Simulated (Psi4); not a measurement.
# SiNH2F2 (SMILES [NH][SiH](F)F) at U-r2SCAN/def2-SVPD, part 2 of 2

Psi4 1.11.

### 3 The singlet anion, same level

job.in

```
memory 1600 mb

molecule mol {
  -1 1
  N     -0.025400     1.001700    -0.903700
  Si     0.188000    -0.244900     0.273000
  F      1.578700    -0.941400    -0.004700
  F     -0.908600    -1.390200     0.207400
  H     -0.977800     1.156700    -1.236500
  H      0.187200     0.354100     1.618300
  units angstrom
  symmetry c1
}

set globals {
  basis def2-SVPD
  puream true
  e_convergence 1e-09
  d_convergence 1e-08
  scf_type pk
  dft_radial_points 99
  dft_spherical_points 590
}

e, wfn = gradient("r2scan", return_wfn=True)
print_variables()
```

Launch:

```bash
$ psi4 -i job.in -o job.out -n 1
```

job.out:

```text
Psi4 1.11 release

gradient() will perform analytic gradient computation.

   => Loading Basis Set <=

    Name: DEF2-SVPD
    Role: ORBITAL
    Keyword: BASIS

         ---------------------------------------------------------
                                   SCF
                              RKS Reference
                        1 Threads,   1525 MiB Core
         ---------------------------------------------------------

  ==> Geometry <==

    Molecular point group: c1
    Full point group: C1

    Geometry (in Angstrom), charge = -1, multiplicity = 1:

       Center              X                  Y                   Z               Mass
    ------------   -----------------  -----------------  -----------------  -----------------
         N           -0.230760690829     1.435870729442    -0.894173353956    14.003074004430
         SI          -0.017360690829     0.189270729442     0.282526646044    27.976926534650
         F            1.373339309171    -0.507229270558     0.004826646044    18.998403162730
         F           -1.113960690829    -0.956029270558     0.216926646044    18.998403162730
         H           -1.183160690829     1.590870729442    -1.226973353956     1.007825032230
         H           -0.018160690829     0.788270729442     1.627826646044     1.007825032230

  Running in c1 symmetry.

  Rotational constants: A =      0.23946  B =      0.22821  C =      0.13326 [cm^-1]
  Rotational constants: A =   7178.93790  B =   6841.48720  C =   3994.93146 [MHz]
  Nuclear repulsion =  175.745953143268252

  Charge       = -1
  Multiplicity = 1
  Electrons    = 42
  Nalpha       = 21
  Nbeta        = 21

  ==> Algorithm <==

  SCF Algorithm Type is PK.
  DIIS enabled.
  MOM disabled.
  Fractional occupation disabled.
  Guess Type is SAD.
  Energy threshold   = 1.00e-09
  Density threshold  = 1.00e-08
  Integral threshold = 1.00e-12

  ==> Primary Basis <==

  Basis Set: DEF2-SVPD
    Blend: DEF2-SVPD
    Number of shells: 44
    Number of basis functions: 106
    Number of Cartesian functions: 114
    Spherical Harmonics?: true
    Max angular momentum: 2

  ==> DFT Potential <==

   => LibXC <=

    Version 7.1.2

   => Composite Functional: R2SCAN <=

    r2SCAN Meta-GGA XC Functional  (0.1021/acs.jpclett.0c02405)

    Deriv               =              1
    GGA                 =           TRUE
    Meta                =           TRUE

    Exchange Hybrid     =          FALSE
    MP2 Hybrid          =          FALSE

   => Exchange Functionals <=

    1.0000   XC_MGGA_X_R2SCAN

   => Correlation Functionals <=

    1.0000   XC_MGGA_C_R2SCAN

   => LibXC Density Thresholds  <==

    XC_MGGA_C_R2SCAN:  1.00E-15
    XC_MGGA_X_R2SCAN:  1.00E-11

   => Molecular Quadrature <=

    Radial Scheme          =       TREUTLER
    Pruning Scheme         =           NONE
    Nuclear Scheme         =       TREUTLER

    Blocking Scheme        =         OCTREE
    BS radius alpha        =              1
    Pruning alpha          =              1
    Radial Points          =             99
    Spherical Points       =            590
    Total Points           =         337832
    Total Blocks           =           2490
    Max Points             =            256
    Max Functions          =            104
    Weights Tolerance      =       1.00E-15

  ==> Integral Setup <==

  Using in-core PK algorithm.
   Calculation information:
      Number of atoms:                   6
      Number of AO shells:              44
      Number of primitives:             76
      Number of atomic orbitals:       114
      Number of basis functions:       106

      Integral cutoff                 1.00e-12
      Number of threads:                 1

  Performing in-core PK
  Using 32165912 doubles for integral storage.
  We computed 473833 shell quartets total.
  Whereas there are 490545 unique shell quartets.

  ==> DiskJK: Disk-Based J/K Matrices <==

    J tasked:                  Yes
    K tasked:                   No
    wK tasked:                  No
    Memory [MiB]:              963
    Schwarz Cutoff:          1E-12

  Cached 7.7% of DFT collocation blocks in 0.178 [GiB].

  Minimum eigenvalue in the overlap matrix is 5.2450904068E-04.
  Reciprocal condition number of the overlap matrix is 7.0704208923E-05.
    Using symmetric orthogonalization.

  ==> Pre-Iterations <==

  SCF Guess: Superposition of Atomic Densities via on-the-fly atomic UHF (no occupation information).

   -------------------------
    Irrep   Nso     Nmo
   -------------------------
     A        106     106
   -------------------------
    Total     106     106
   -------------------------

  ==> Iterations <==

                        Total Energy        Delta E     RMS |[F,P]|

   @RKS iter SAD:  -544.28774958375834   -5.44288e+02   0.00000e+00
   @RKS iter   1:  -544.39157009030532   -1.03821e-01   9.72995e-03 DIIS/ADIIS
   @RKS iter   2:  -540.75036582434780    3.64120e+00   1.88122e-02 DIIS/ADIIS
   @RKS iter   3:  -544.75393215765939   -4.00357e+00   4.46980e-03 DIIS/ADIIS
   @RKS iter   4:  -544.83903789241140   -8.51057e-02   3.00280e-03 DIIS/ADIIS
   @RKS iter   5:  -544.87168644180406   -3.26485e-02   5.05835e-04 DIIS/ADIIS
   @RKS iter   6:  -544.87289301469377   -1.20657e-03   9.08109e-05 DIIS
   @RKS iter   7:  -544.87293166053462   -3.86458e-05   4.36161e-05 DIIS
   @RKS iter   8:  -544.87293947365765   -7.81312e-06   1.52378e-05 DIIS
   @RKS iter   9:  -544.87294029973509   -8.26077e-07   3.47359e-06 DIIS
   @RKS iter  10:  -544.87294035357900   -5.38439e-08   1.01035e-06 DIIS
   @RKS iter  11:  -544.87294035984826   -6.26926e-09   2.35937e-07 DIIS
   @RKS iter  12:  -544.87294036015385   -3.05590e-10   2.72908e-08 DIIS
   @RKS iter  13:  -544.87294036015828   -4.43379e-12   4.05740e-09 DIIS
  Energy and wave function converged.

  ==> Post-Iterations <==

   Electrons on quadrature grid:
      Ntotal   =   41.9999994559 ; deviation = -5.441e-07

    Orbital Energies [Eh]
    ---------------------

    Doubly Occupied:

       1A    -65.682634     2A    -24.310984     3A    -24.309212
       4A    -13.878950     5A     -5.058291     6A     -3.407129
       7A     -3.403463     8A     -3.399799     9A     -0.959808
      10A     -0.941108    11A     -0.487373    12A     -0.328295
      13A     -0.272495    14A     -0.248349    15A     -0.234189
      16A     -0.209313    17A     -0.198834    18A     -0.174494
      19A     -0.117335    20A      0.003677    21A      0.036463

    Virtual:

      22A      0.185857    23A      0.220767    24A      0.227421
      25A      0.242380    26A      0.271687    27A      0.278972
      28A      0.302890    29A      0.329968    30A      0.336053
      31A      0.367106    32A      0.369102    33A      0.372307
      34A      0.392577    35A      0.402743    36A      0.404213
      37A      0.418442    38A      0.437845    39A      0.445348
      40A      0.465487    41A      0.481522    42A      0.505730
      43A      0.541328    44A      0.563973    45A      0.576683
      46A      0.604862    47A      0.610639    48A      0.633647
      49A      0.671255    50A      0.676064    51A      0.724213
      52A      0.728548    53A      0.757433    54A      0.784038
      55A      0.820801    56A      0.842108    57A      0.854854
      58A      0.867977    59A      0.890452    60A      0.903452
      61A      0.921386    62A      0.980519    63A      1.003425
      64A      1.042157    65A      1.066174    66A      1.106924
      67A      1.145222    68A      1.167810    69A      1.179101
      70A      1.203092    71A      1.236037    72A      1.254449
      73A      1.339177    74A      1.365358    75A      1.406082
      76A      1.564328    77A      1.634296    78A      1.656522
      79A      1.764405    80A      1.786428    81A      1.821493
      82A      1.952169    83A      1.965967    84A      1.995206
      85A      2.016647    86A      2.067111    87A      2.243393
      88A      2.251191    89A      2.379847    90A      2.429704
      91A      2.470364    92A      2.718325    93A      2.842725
      94A      2.919630    95A      3.053805    96A      3.521973
      97A      3.528374    98A      3.530644    99A      3.537726
     100A      3.562640   101A      3.574243   102A      3.578454
     103A      3.594271   104A      3.686237   105A      3.776984
     106A      3.869380

    Final Occupation by Irrep:
              A
    DOCC [    21 ]
    NA   [    21 ]
    NB   [    21 ]

  @RKS Final Energy:  -544.87294036015828

   => Energetics <=

    Nuclear Repulsion Energy =            175.7459531432682525
    One-Electron Energy =               -1114.2038184288942375
    Two-Electron Energy =                 443.2337510427458938
    DFT Exchange-Correlation Energy =     -49.6488261172781336
    Empirical Dispersion Energy =           0.0000000000000000
    VV10 Nonlocal Energy =                  0.0000000000000000
    Total Energy =                       -544.8729403601582817

Computation Completed

Properties will be evaluated at   0.000000,   0.000000,   0.000000 [a0]

Properties computed using the SCF density matrix

 Multipole Moments:

 ------------------------------------------------------------------------------------
     Multipole            Electronic (a.u.)      Nuclear  (a.u.)        Total (a.u.)
 ------------------------------------------------------------------------------------

 L = 1.  Multiply by 2.5417464519 to convert [e a0] to [Debye]
 Dipole X            :          1.2397030           -1.3705963           -0.1308933
 Dipole Y            :         -4.9899407            3.6106995           -1.3792411
 Dipole Z            :          0.7155579            0.1753524            0.8909103
 Magnitude           :                                                    1.6471674

 ------------------------------------------------------------------------------------

	total time  =         31 seconds =       0.52 minutes

         ------------------------------------------------------------
                                   SCF GRAD
         ------------------------------------------------------------

  ==> Geometry <==

    Molecular point group: c1
    Full point group: C1

    Geometry (in Angstrom), charge = -1, multiplicity = 1:

       Center              X                  Y                   Z               Mass
    ------------   -----------------  -----------------  -----------------  -----------------
         N           -0.230760690829     1.435870729442    -0.894173353956    14.003074004430
         SI          -0.017360690829     0.189270729442     0.282526646044    27.976926534650
         F            1.373339309171    -0.507229270558     0.004826646044    18.998403162730
         F           -1.113960690829    -0.956029270558     0.216926646044    18.998403162730
         H           -1.183160690829     1.590870729442    -1.226973353956     1.007825032230
         H           -0.018160690829     0.788270729442     1.627826646044     1.007825032230

  Nuclear repulsion =  175.745953143268252

  ==> Basis Set <==

  Basis Set: DEF2-SVPD
    Blend: DEF2-SVPD
    Number of shells: 44
    Number of basis functions: 106
    Number of Cartesian functions: 114
    Spherical Harmonics?: true
    Max angular momentum: 2

  ==> DirectJKGrad: Integral-Direct SCF Gradients <==

    Gradient:                    1
    J tasked:                  Yes
    K tasked:                   No
    wK tasked:                  No
    Integrals threads:           1
    Schwarz Cutoff:          1E-12

  ==> DFT Potential <==

   => LibXC <=

    Version 7.1.2

   => Composite Functional: R2SCAN <=

    r2SCAN Meta-GGA XC Functional  (0.1021/acs.jpclett.0c02405)

    Deriv               =              1
    GGA                 =           TRUE
    Meta                =           TRUE

    Exchange Hybrid     =          FALSE
    MP2 Hybrid          =          FALSE

   => Exchange Functionals <=

    1.0000   XC_MGGA_X_R2SCAN

   => Correlation Functionals <=

    1.0000   XC_MGGA_C_R2SCAN

   => LibXC Density Thresholds  <==

    XC_MGGA_C_R2SCAN:  1.00E-15
    XC_MGGA_X_R2SCAN:  1.00E-11

   => Molecular Quadrature <=

    Radial Scheme          =       TREUTLER
    Pruning Scheme         =           NONE
    Nuclear Scheme         =       TREUTLER

    Blocking Scheme        =         OCTREE
    BS radius alpha        =              1
    Pruning alpha          =              1
    Radial Points          =             99
    Spherical Points       =            590
    Total Points           =         337832
    Total Blocks           =           2490
    Max Points             =            256
    Max Functions          =            104
    Weights Tolerance      =       1.00E-15

  -Total Gradient:
     Atom            X                  Y                   Z
    ------   -----------------  -----------------  -----------------
       1       -0.008036855363     0.029818399183    -0.027327882648
       2        0.027364837766    -0.116987879318     0.060540140983
       3       -0.045657574712     0.030013867471    -0.004271384806
       4        0.030666987139     0.045705446289    -0.009821393702
       5        0.000564197385     0.000657042761    -0.001734656179
       6       -0.004900164238     0.011001636975    -0.017273809181

	total time  =          5 seconds =       0.08 minutes

  Variable Map:
  ----------------------------------------------------------------------------
  "CURRENT ENERGY"              =>    -544.872940360158
  "CURRENT REFERENCE ENERGY"    =>    -544.872940360158
  "DD SOLVATION ENERGY"         =>       0.000000000000
  "DFT FUNCTIONAL TOTAL ENERGY" =>    -544.872940360158
  "DFT TOTAL ENERGY"            =>    -544.872940360158
  "DFT VV10 ENERGY"             =>       0.000000000000
  "DFT XC ENERGY"               =>     -49.648826117278
  "GRID ELECTRONS ALPHA"        =>      20.999999727953
  "GRID ELECTRONS BETA"         =>      20.999999727953
  "GRID ELECTRONS TOTAL"        =>      41.999999455906
  "NUCLEAR REPULSION ENERGY"    =>     175.745953143268
  "ONE-ELECTRON ENERGY"         =>   -1114.203818428894
  "PCM POLARIZATION ENERGY"     =>       0.000000000000
  "PE ENERGY"                   =>       0.000000000000
  "SCF ITERATION ENERGY"        =>    -544.872940360158
  "SCF ITERATIONS"              =>      13.000000000000
  "SCF TOTAL ENERGY"            =>    -544.872940360158
  "TWO-ELECTRON ENERGY"         =>     443.233751042746
  "XC GRID RADIAL POINTS"       =>      99.000000000000
  "XC GRID SPHERICAL POINTS"    =>     590.000000000000
  "XC GRID TOTAL POINTS"        =>  337832.000000000000

  Array Variable Map:
  ----------------------------------------------------------------------------
  "CURRENT DIPOLE"              =>      -0.130893290953 ... 0.890910282693 1 by 3
  "CURRENT GRADIENT"            =>      -0.008036855363 ... -0.017273809181 6 by 3
  "DFT TOTAL GRADIENT"          =>      -0.008036855363 ... -0.017273809181 6 by 3
  "SCF DIPOLE"                  =>      -0.130893290953 ... 0.890910282693 1 by 3
  "SCF TOTAL ENERGIES"          =>    -544.287749583758 ... -544.872940360158 1 by 14
  "SCF TOTAL GRADIENT"          =>      -0.008036855363 ... -0.017273809181 6 by 3

    Psi4 run time: 0:00:35.24
```

Run time: 36 s. Hardware: 1 thread of Intel Xeon 6975P-C (Granite Rapids), shared host; peak memory 0.65 GiB.

### 4 Summary of results

This closing draws on all 2 parts.

Level: U-r2SCAN/def2-SVPD.

| quantity | value |
| --- | --- |
| doublet SiNH2F2: total energy | -544.79508 Eh |
| doublet SiNH2F2: dipole moment | 1.85 D |
| doublet SiNH2F2: HOMO energy (highest over α and β) | -7.67 eV |
| doublet SiNH2F2: LUMO energy (lowest over α and β) | -5.12 eV |
| doublet SiNH2F2: ⟨S²⟩ | 0.755 |
| doublet SiNH2F2: largest force on an atom | 1.457 eV/Å |
| singlet anion: total energy | -544.87294 Eh |
| singlet anion: HOMO energy | 0.99 eV |
| singlet anion: LUMO energy | 5.06 eV |
| singlet anion: HOMO–LUMO gap (to an unbound level, set by the basis) | 4.07 eV |
| singlet anion: largest force on an atom | 6.918 eV/Å |
| vertical electron affinity (to the singlet anion) | 2.119 eV |

In words: At fixed nuclei the extra electron is bound by 2.12 eV (204 kJ/mol). The largest force (doublet SiNH2F2) is 1.46 eV/Å: the shape isn't a stationary point for this species at this level. The HOMO (singlet anion) lies at positive energy, 0.99 eV, as semi-local functionals often give for anions; only total energies tell whether the electron is bound.
